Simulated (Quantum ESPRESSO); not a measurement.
# B5Pt (P6/mmm) in Quantum ESPRESSO: notebook

One crystal, B5Pt, is run at these levels: BP86+D3(BJ), vdW-DF2; tasks: real-space fields.

Program: Quantum ESPRESSO 7.5. These are calculated values, not measurements. Logs are shortened: lines on timing, memory, paths and dates and some standing lists are left out, and cuts for length are marked.

**1. The structure**

The structure is hexagonal, space group P6/mmm (No. 191). Conventional cell: a = 4.488 Å, b = 4.488 Å, c = 3.416 Å, α = 90.00°, β = 90.00°, γ = 120.00°. B (site symmetry -6m2) is surrounded by 6 B at 2.14 Å. B (site symmetry mmm) has 8 B at 2.14 to 2.24 Å as nearest neighbours. Pt (site symmetry 6/mmm) is surrounded by 18 B at 2.59 to 2.82 Å.

The cell was built by a generator and needn't be a form met in nature.

**2. Real-space fields, BP86+D3(BJ)**

The input, pw.in:

```
&CONTROL
  calculation = 'scf'
  prefix = 'pwscf'
  outdir = './tmp'
  pseudo_dir = './pseudo'
  tprnfor = .true.
  tstress = .true.
  disk_io = 'low'
/
&SYSTEM
  ibrav = 0
  A = 4.48771039
  nat = 6
  ntyp = 2
  ecutwfc = 55
  ecutrho = 440
  nbnd = 23
  input_dft = 'bp'
  occupations = 'smearing'
  smearing = 'mv'
  degauss = 0.00999582
  vdw_corr = 'grimme-d3'
  dftd3_version = 4
/
&ELECTRONS
  conv_thr = 1.2d-09
  electron_maxstep = 120
  mixing_beta = 0.5
/
ATOMIC_SPECIES
B     10.8100 b_pbe_v1.4.uspp.F.UPF
Pt   195.0840 pt_pbe_v1.4.uspp.F.UPF
CELL_PARAMETERS alat
   1.0000000000    0.0000000000    0.0000000000
  -0.5000000011    0.8660254032    0.0000000000
   0.0000000000    0.0000000000    0.7610940554
ATOMIC_POSITIONS alat
B     -0.0000000057    0.5773502717    0.0000000000
B      0.5000000046    0.2886751315    0.0000000000
B      0.5000000000    0.0000000000    0.3805470277
B      0.2499999994    0.4330127016    0.3805470277
B     -0.2500000006    0.4330127016    0.3805470277
Pt     0.0000000000    0.0000000000    0.0000000000
K_POINTS automatic
7 7 8 0 0 0
```

The input, pp_density.in:

```
&INPUTPP
  prefix = 'pwscf'
  outdir = './tmp'
  filplot = 'density.dat'
  plot_num = 0
/
&PLOT
  nfile = 1
  filepp(1) = 'density.dat'
  iflag = 3
  output_format = 6
  fileout = 'density.cube'
/
```

The input, pp_potential.in:

```
&INPUTPP
  prefix = 'pwscf'
  outdir = './tmp'
  filplot = 'potential.dat'
  plot_num = 11
/
&PLOT
  nfile = 1
  filepp(1) = 'potential.dat'
  iflag = 3
  output_format = 6
  fileout = 'potential.cube'
/
```

The input, pp_potential_ks.in:

```
&INPUTPP
  prefix = 'pwscf'
  outdir = './tmp'
  filplot = 'potential_ks.dat'
  plot_num = 1
/
&PLOT
  nfile = 1
  filepp(1) = 'potential_ks.dat'
  iflag = 3
  output_format = 6
  fileout = 'potential_ks.cube'
/
```

Potentials or basis: SSSP 1.3 efficiency PBE.

Launch:

```bash
OMP_NUM_THREADS=1 pw.x -in pw.in > pw.out
OMP_NUM_THREADS=1 pp.x -in pp_density.in > pp_density.out
OMP_NUM_THREADS=1 pp.x -in pp_potential.in > pp_potential.out
OMP_NUM_THREADS=1 pp.x -in pp_potential_ks.in > pp_potential_ks.out
```

pw.out:

```text
This program is part of the open-source Quantum ESPRESSO suite
     for quantum simulation of materials; please cite
         "P. Giannozzi et al., J. Phys.:Condens. Matter 21 395502 (2009);
         "P. Giannozzi et al., J. Phys.:Condens. Matter 29 465901 (2017);
         "P. Giannozzi et al., J. Chem. Phys. 152 154105 (2020);
     in publications or presentations arising from this work. More details at

     IMPORTANT: XC functional enforced from input :
     Exchange-correlation= BP
                           (   1   1   1   1   0   0   0)
     Any further DFT definition will be discarded
     Please, verify this is what you really want

     Message from routine setup:
     using ibrav=0 with symmetry is DISCOURAGED, use correct ibrav instead

     G-vector sticks info
     --------------------
     sticks:   dense  smooth     PW     G-vecs:    dense   smooth      PW
     Sum        2185    1075    313                62815    22093    3533

     Using Slab Decomposition

     bravais-lattice index     =            0
     lattice parameter (alat)  =       8.4805  a.u.
     unit-cell volume          =     402.0129 (a.u.)^3
     number of atoms/cell      =            6
     number of atomic types    =            2
     number of electrons       =        31.00
     number of Kohn-Sham states=           23
     kinetic-energy cutoff     =      55.0000  Ry
     charge density cutoff     =     440.0000  Ry
     scf convergence threshold =      1.2E-09
     mixing beta               =       0.5000
     number of iterations used =            8  plain     mixing
     Exchange-correlation= BP
                           (   1   1   1   1   0   0   0)

     celldm(1)=   8.480544  celldm(2)=   0.000000  celldm(3)=   0.000000
     celldm(4)=   0.000000  celldm(5)=   0.000000  celldm(6)=   0.000000

     crystal axes: (cart. coord. in units of alat)
               a(1) = (   1.000000   0.000000   0.000000 )
               a(2) = (  -0.500000   0.866025   0.000000 )
               a(3) = (   0.000000   0.000000   0.761094 )

     reciprocal axes: (cart. coord. in units 2 pi/alat)
               b(1) = (  1.000000  0.577350 -0.000000 )
               b(2) = (  0.000000  1.154701  0.000000 )
               b(3) = (  0.000000 -0.000000  1.313898 )

     PseudoPot. # 1 for B  read from file:
     b_pbe_v1.4.uspp.F.UPF
     Pseudo is Ultrasoft + core correction, Zval =  3.0
     Generated by new atomic code, or converted to UPF format
     Using radial grid of  781 points,  4 beta functions with:
                l(1) =   0
                l(2) =   0
                l(3) =   1
                l(4) =   1
     Q(r) pseudized with  8 coefficients,  rinner =    1.100   1.100   1.100

     PseudoPot. # 2 for Pt read from file:
     pt_pbe_v1.4.uspp.F.UPF
[... 23 lines left out ...]
         3        B      tau(   3) = (   0.5000000   0.0000000   0.3805470  )
         4        B      tau(   4) = (   0.2500000   0.4330127   0.3805470  )
         5        B      tau(   5) = (  -0.2500000   0.4330127   0.3805470  )
         6        Pt     tau(   6) = (   0.0000000   0.0000000   0.0000000  )

     --------------------------------------------
     DFT-D3 Dispersion Correction (3-body terms):
     --------------------------------------------
       Reference C6 values for interpolation:

         atom   Coordination number   C6
         B          0.000           214.36
         B          0.971           150.74
         B          1.944           106.23
         B          2.913            62.89
         B          4.586            56.06
         Pt         0.000           782.29
         Pt         1.919           692.72
         Pt         6.667           673.75

       Values used:

         atom   Coordination number  R0_AB[au]  C6      C8
         B          3.339            3.039     62.89   2505.92
         B          3.339            3.039     62.89   2505.92
         B          2.816            3.039     64.62   2574.75
         B          2.816            3.039     64.62   2574.75
         B          2.816            3.039     64.62   2574.75
         Pt         4.529            3.168    673.75  70062.14

         Molecular C6 ( Ry / a.u.^6 ) =      4339.92

     number of k points=    40  Marzari-Vanderbilt smearing, width (Ry)=  0.0100
                       cart. coord. in units 2pi/alat
        k(    1) = (   0.0000000   0.0000000   0.0000000), wk =   0.0051020
        k(    2) = (   0.0000000   0.0000000   0.1642373), wk =   0.0102041
        k(    3) = (   0.0000000   0.0000000   0.3284745), wk =   0.0102041
        k(    4) = (   0.0000000   0.0000000   0.4927118), wk =   0.0102041
        k(    5) = (   0.0000000   0.0000000  -0.6569490), wk =   0.0051020
        k(    6) = (   0.0000000   0.1649572   0.0000000), wk =   0.0306122
[... 32 lines left out ...]
        k(   39) = (   0.2857143   0.4948717   0.4927118), wk =   0.0612245
        k(   40) = (   0.2857143   0.4948717  -0.6569490), wk =   0.0306122

     Dense  grid:    62815 G-vectors     FFT dimensions: (  60,  60,  45)

     Smooth grid:    22093 G-vectors     FFT dimensions: (  45,  45,  32)

     Initial potential from superposition of free atoms

     starting charge      30.4986, renormalised to      31.0000

     negative rho (up, down):  1.876E-01 0.000E+00
     Starting wfcs are   32 randomized atomic wfcs

     Self-consistent Calculation

     iteration #  1     ecut=    55.00 Ry     beta= 0.50
     Davidson diagonalization with overlap
     ethr =  1.00E-02,  avg # of iterations =  2.0

     negative rho (up, down):  1.686E-01 0.000E+00
[... 130 lines left out ...]
     iteration # 16     ecut=    55.00 Ry     beta= 0.50
     Davidson diagonalization with overlap
     ethr =  1.96E-11,  avg # of iterations =  1.7

     negative rho (up, down):  1.787E-01 0.000E+00

     End of self-consistent calculation

          k = 0.0000 0.0000 0.0000 (  2769 PWs)   bands (ev):

   -40.7441 -40.7441 -40.5375  -2.1375   3.9142   4.7836   4.7836   6.8469
     7.3121   7.8889   7.8889   9.3131   9.3131  11.2426  11.2426  11.5311
    13.3971  14.2596  14.3419  14.3419  15.5151  16.8451  16.8451
[... 231 lines left out ...]
   -40.7431 -40.7429 -40.5574   1.5606   2.3051   2.6481   3.3685   5.5237
     6.0087   8.0607   8.4225   8.8640   9.0686  10.5640  12.5891  12.7012
    13.3760  13.9600  14.7044  15.5363  16.3346  16.3374  18.1243

     the Fermi energy is    12.1995 ev

!    total energy              =    -242.59192463 Ry
     estimated scf accuracy    <          2.1E-10 Ry
     smearing contrib. (-TS)   =      -0.00040151 Ry
     internal energy E=F+TS    =    -242.59152312 Ry

     The total energy is F=E-TS. E is the sum of the following terms:
     one-electron contribution =     -52.87912160 Ry
     hartree contribution      =      44.82211771 Ry
     xc contribution           =     -71.17615888 Ry
     ewald contribution        =    -163.12116827 Ry
     DFT-D3 Dispersion         =      -0.23719209 Ry

     convergence has been achieved in  16 iterations

     negative rho (up, down):  1.787E-01 0.000E+00

     Forces acting on atoms (cartesian axes, Ry/au):

     atom    1 type  1   force =    -0.00000000   -0.00000000   -0.00000000
     atom    2 type  1   force =     0.00000000    0.00000000    0.00000000
     atom    3 type  1   force =     0.00000000    0.00000000   -0.00000000
     atom    4 type  1   force =     0.00000000    0.00000000    0.00000000
     atom    5 type  1   force =    -0.00000000   -0.00000000   -0.00000000
     atom    6 type  2   force =     0.00000000   -0.00000000    0.00000000

     Total force =     0.000000     Total SCF correction =     0.000000

     Computing stress (Cartesian axis) and pressure

     negative rho (up, down):  1.787E-01 0.000E+00
          total   stress  (Ry/bohr**3)                   (kbar)     P=     -299.89
  -0.00151122  -0.00000000   0.00000000         -222.31       -0.00        0.00
  -0.00000000  -0.00151122   0.00000000           -0.00     -222.31        0.00
   0.00000000   0.00000000  -0.00309343            0.00        0.00     -455.06

=------------------------------------------------------------------------------=
   JOB DONE.
=------------------------------------------------------------------------------=
```

pp_potential.out:

```text
This program is part of the open-source Quantum ESPRESSO suite
     for quantum simulation of materials; please cite
         "P. Giannozzi et al., J. Phys.:Condens. Matter 21 395502 (2009);
         "P. Giannozzi et al., J. Phys.:Condens. Matter 29 465901 (2017);
         "P. Giannozzi et al., J. Chem. Phys. 152 154105 (2020);
     in publications or presentations arising from this work. More details at

     IMPORTANT: XC functional enforced from input :
     Exchange-correlation= BP
                           (   1   1   1   1   0   0   0)
     Any further DFT definition will be discarded
     Please, verify this is what you really want

     G-vector sticks info
     --------------------
     sticks:   dense  smooth     PW     G-vecs:    dense   smooth      PW
     Sum        2185    1075    313                62815    22093    3533

     Using Slab Decomposition

     negative rho (up, down):  1.787E-01 0.000E+00

     Calling punch_plot, plot_num =  11
     Writing data to file  potential.dat
     Reading data from file  potential.dat

     Writing data to be plotted to file potential.cube
     Plot Type: 3D                     Output format: Gaussian cube

=------------------------------------------------------------------------------=
   JOB DONE.
=------------------------------------------------------------------------------=
```

Wall time 67 s (1 thread of Intel Xeon Platinum 8488C (Sapphire Rapids), shared host); peak memory 0.3 GiB.

What came out:

```
Free energy            : -3300.6313 eV
Pressure               : -30.0 GPa
Band gap on the k mesh : none (metal or under the smearing width)
```

Levels at points of the mesh, in eV from the Fermi level:
```tsv
k point	band 12	band 13	band 14	band 15	band 16	band 17	band 18	band 19	band 20	band 21
(0.00, 0.00, 0.00)	-2.89	-2.89	-0.96	-0.96	-0.67	1.20	2.06	2.14	2.14	3.32
(0.00, 0.00, -0.50)	-2.76	-2.76	-1.81	-0.04	-0.04	0.37	0.37	0.95	0.95	2.83
```

Caveat: the potentials were made for another functional, which shifts forces and pressure; the pressure on the cell as given is tens of GPa; pairwise dispersion overbinds metals, which lowers pressure and volume.

**3. Real-space fields, vdW-DF2**

The input, pw.in:

```
&CONTROL
  calculation = 'scf'
  prefix = 'pwscf'
  outdir = './tmp'
  pseudo_dir = './pseudo'
  tprnfor = .true.
  tstress = .true.
  disk_io = 'low'
/
&SYSTEM
  ibrav = 0
  nat = 6
  ntyp = 2
  ecutwfc = 84
  nbnd = 24
  input_dft = 'vdw-df2'
  occupations = 'smearing'
  smearing = 'gaussian'
  degauss = 0.00734986
/
&ELECTRONS
  conv_thr = 1.2d-09
  electron_maxstep = 120
  mixing_beta = 0.5
/
ATOMIC_SPECIES
B     10.8100 B.upf
Pt   195.0840 Pt.upf
CELL_PARAMETERS angstrom
   4.4877103900    0.0000000000    0.0000000000
  -2.2438552000    3.8864712000    0.0000000000
   0.0000000000    0.0000000000    3.4155697000
ATOMIC_POSITIONS angstrom
B     -0.0000000258    2.5909808130    0.0000000000
B      2.2438552158    1.2954903870    0.0000000000
B      2.2438551950    0.0000000000    1.7077848500
B      1.1219275950    1.9432356000    1.7077848500
B     -1.1219276000    1.9432356000    1.7077848500
Pt     0.0000000000    0.0000000000    0.0000000000
K_POINTS automatic
7 7 8 0 0 0
```

pp_density.in is that of step 2.

pp_potential.in is that of step 2.

The input, pp_elf.in:

```
&INPUTPP
  prefix = 'pwscf'
  outdir = './tmp'
  filplot = 'elf.dat'
  plot_num = 8
/
&PLOT
  nfile = 1
  filepp(1) = 'elf.dat'
  iflag = 3
  output_format = 6
  fileout = 'elf.cube'
/
```

pp_potential_ks.in is that of step 2.

Potentials or basis: unnamed-code NC SR PBE.

Launch:

```bash
OMP_NUM_THREADS=1 pw.x -in pw.in > pw.out
OMP_NUM_THREADS=1 pp.x -in pp_density.in > pp_density.out
OMP_NUM_THREADS=1 pp.x -in pp_potential.in > pp_potential.out
OMP_NUM_THREADS=1 pp.x -in pp_elf.in > pp_elf.out
OMP_NUM_THREADS=1 pp.x -in pp_potential_ks.in > pp_potential_ks.out
```

pw.out:

```text
[... set-up lines left out ...]
     Self-consistent Calculation

     iteration #  1     ecut=    84.00 Ry     beta= 0.50
     Davidson diagonalization with overlap
     ethr =  1.00E-02,  avg # of iterations =  2.2

     total energy              =    -290.54726643 Ry
     estimated scf accuracy    <       0.93104426 Ry

     iteration #  2     ecut=    84.00 Ry     beta= 0.50
     Davidson diagonalization with overlap
     ethr =  2.82E-03,  avg # of iterations =  2.2

     total energy              =    -290.92128342 Ry
     estimated scf accuracy    <       1.99934297 Ry

     iteration #  3     ecut=    84.00 Ry     beta= 0.50
     Davidson diagonalization with overlap
     ethr =  2.82E-03,  avg # of iterations =  2.0
[... 57 lines left out ...]
     total energy              =    -291.08767315 Ry
     estimated scf accuracy    <       0.00000135 Ry

     iteration # 12     ecut=    84.00 Ry     beta= 0.50
     Davidson diagonalization with overlap
     ethr =  3.42E-09,  avg # of iterations =  1.6

     total energy              =    -291.08767335 Ry
     estimated scf accuracy    <          6.1E-09 Ry

     iteration # 13     ecut=    84.00 Ry     beta= 0.50
     Davidson diagonalization with overlap
     ethr =  1.84E-11,  avg # of iterations =  4.7

     End of self-consistent calculation

          k = 0.0000 0.0000 0.0000 (  5311 PWs)   bands (ev):

   -86.0329 -40.2648 -40.2648 -40.0602  -1.6166   4.3717   5.2869   5.2869
     7.2620   7.8084   8.4173   8.4173   9.7704   9.7704  11.6566  11.6566
    12.0323  13.7705  14.6974  14.6974  14.7383  15.9296  17.2332  17.2332

          k = 0.0000 0.0000 0.1642 (  5245 PWs)   bands (ev):

   -86.0328 -40.2645 -40.2645 -40.0631  -1.4477   4.4879   5.4011   5.4011
     5.9117   8.1670   8.1670   8.6213  10.1575  10.1575  11.5369  11.5369
    12.5337  12.9080  13.9496  13.9496  14.9265  16.9639  16.9639  17.3509

          k = 0.0000 0.0000 0.3285 (  5239 PWs)   bands (ev):

   -86.0327 -40.2640 -40.2640 -40.0702  -0.9446   4.1323   4.8117   5.7178
     5.7178   7.7717   7.7717   9.5025  10.8948  10.9865  10.9865  11.0458
    11.0458  13.0203  13.0203  14.1928  15.9877  16.0611  16.0611  19.4772
[... 211 lines left out ...]
          k = 0.2857 0.4949 0.4927 (  5224 PWs)   bands (ev):

   -86.0326 -40.2640 -40.2638 -40.0772   1.4334   2.1755   3.9990   4.7278
     5.1699   7.4995   8.4689   8.7008   9.4221   9.7062  11.0087  12.6298
    12.7693  14.2436  14.4206  15.2223  15.9565  16.7305  17.3761  18.5666

          k = 0.2857 0.4949-0.6569 (  5214 PWs)   bands (ev):

   -86.0325 -40.2638 -40.2636 -40.0801   2.0362   2.7767   3.1504   3.8653
     6.0631   6.5361   8.5423   8.9105   9.3479   9.5368  10.9778  13.0079
    13.1031  13.7873  14.4086  15.1176  15.9519  16.7056  16.7280  18.4772

     the Fermi energy is    12.6139 ev

!    total energy              =    -291.08767335 Ry
     estimated scf accuracy    <          3.9E-10 Ry
     smearing contrib. (-TS)   =      -0.00111744 Ry
     internal energy E=F+TS    =    -291.08655592 Ry

     The total energy is F=E-TS. E is the sum of the following terms:
     one-electron contribution =    -104.24386460 Ry
     hartree contribution      =      67.51818070 Ry
     xc contribution           =     -60.37742850 Ry
     ewald contribution        =    -193.98344352 Ry

     convergence has been achieved in  13 iterations

     Forces acting on atoms (cartesian axes, Ry/au):

     atom    1 type  1   force =     0.00000000    0.00000000    0.00000000
     atom    2 type  1   force =     0.00000000    0.00000000    0.00000000
     atom    3 type  1   force =     0.00000000    0.00000000    0.00000000
     atom    4 type  1   force =     0.00000000   -0.00000000    0.00000000
     atom    5 type  1   force =     0.00000000    0.00000000    0.00000000
     atom    6 type  2   force =     0.00000000    0.00000000    0.00000000

     Total force =     0.000000     Total SCF correction =     0.000000

     Computing stress (Cartesian axis) and pressure

          total   stress  (Ry/bohr**3)                   (kbar)     P=     -170.67
  -0.00050900  -0.00000000   0.00000000          -74.88       -0.00        0.00
  -0.00000000  -0.00050900   0.00000000           -0.00      -74.88        0.00
  -0.00000000  -0.00000000  -0.00246253           -0.00       -0.00     -362.25

=------------------------------------------------------------------------------=
   JOB DONE.
=------------------------------------------------------------------------------=
```

Run time: 7.4 min. Hardware: 1 thread of Intel Xeon Platinum 8488C (Sapphire Rapids), shared host; peak memory 0.21 GiB.

What came out:

- Free energy: -3960.4496 eV
- Pressure: -17.1 GPa
- Band gap on the k mesh: none (metal or under the smearing width)

Levels at points of the mesh, in eV from the Fermi level:
| k point | band 14 | band 15 | band 16 | band 17 | band 18 | band 19 | band 20 | band 21 |
| --- | --- | --- | --- | --- | --- | --- | --- | --- |
| (0.00, 0.00, 0.00) | -2.84 | -0.96 | -0.96 | -0.58 | 1.16 | 2.08 | 2.08 | 2.12 |
| (0.00, 0.00, -0.50) | -2.75 | -1.81 | -0.05 | -0.05 | 0.50 | 0.50 | 0.93 | 0.93 |

Caveat: the potentials were made for another functional, which shifts forces and pressure; so large a pressure means that the cell lies far from this level's equilibrium, or that cutoff or potentials fall short. The run has no spin-orbit coupling, so splittings on Pt are missing.

**4. The reference run**

An earlier run on the cell as given: functional PBE; potentials or basis SSSP 1.3 efficiency PBE; cutoff 748 eV; density cutoff 5987 eV; k mesh 7 × 7 × 8; occupations fermi-dirac, width 0.05 eV; no spin polarisation.

* Pressure: -30.5 GPa
* Band gap on the k mesh: none (metal or under the smearing width)

**5. Overview**

| task | level | potentials or basis | cutoff (eV) | smearing | gap on the mesh (eV) | pressure (GPa) |
| --- | --- | --- | --- | --- | --- | --- |
| real-space fields | BP86+D3(BJ) | SSSP 1.3 efficiency PBE | 748 | cold 0.136 eV | none | -30.0 |
| real-space fields | vdW-DF2 | unnamed-code NC SR PBE | 1143 | gaussian 0.1 eV | none | -17.1 |
| single point | PBE | SSSP 1.3 efficiency PBE | 748 | fermi-dirac 0.05 eV | none | -30.5 |

Alike in all rows: no spin polarisation; cell as given; k mesh 7 × 7 × 8.

Caveats: the potentials were made for another functional, which shifts forces and pressure (some runs); the pressure on the cell as given is tens of GPa (some runs); pairwise dispersion overbinds metals, which lowers pressure and volume (some runs); so large a pressure means that the cell lies far from this level's equilibrium, or that cutoff or potentials fall short (some runs).

Absolute energies hang on the potentials; compare differences alone.
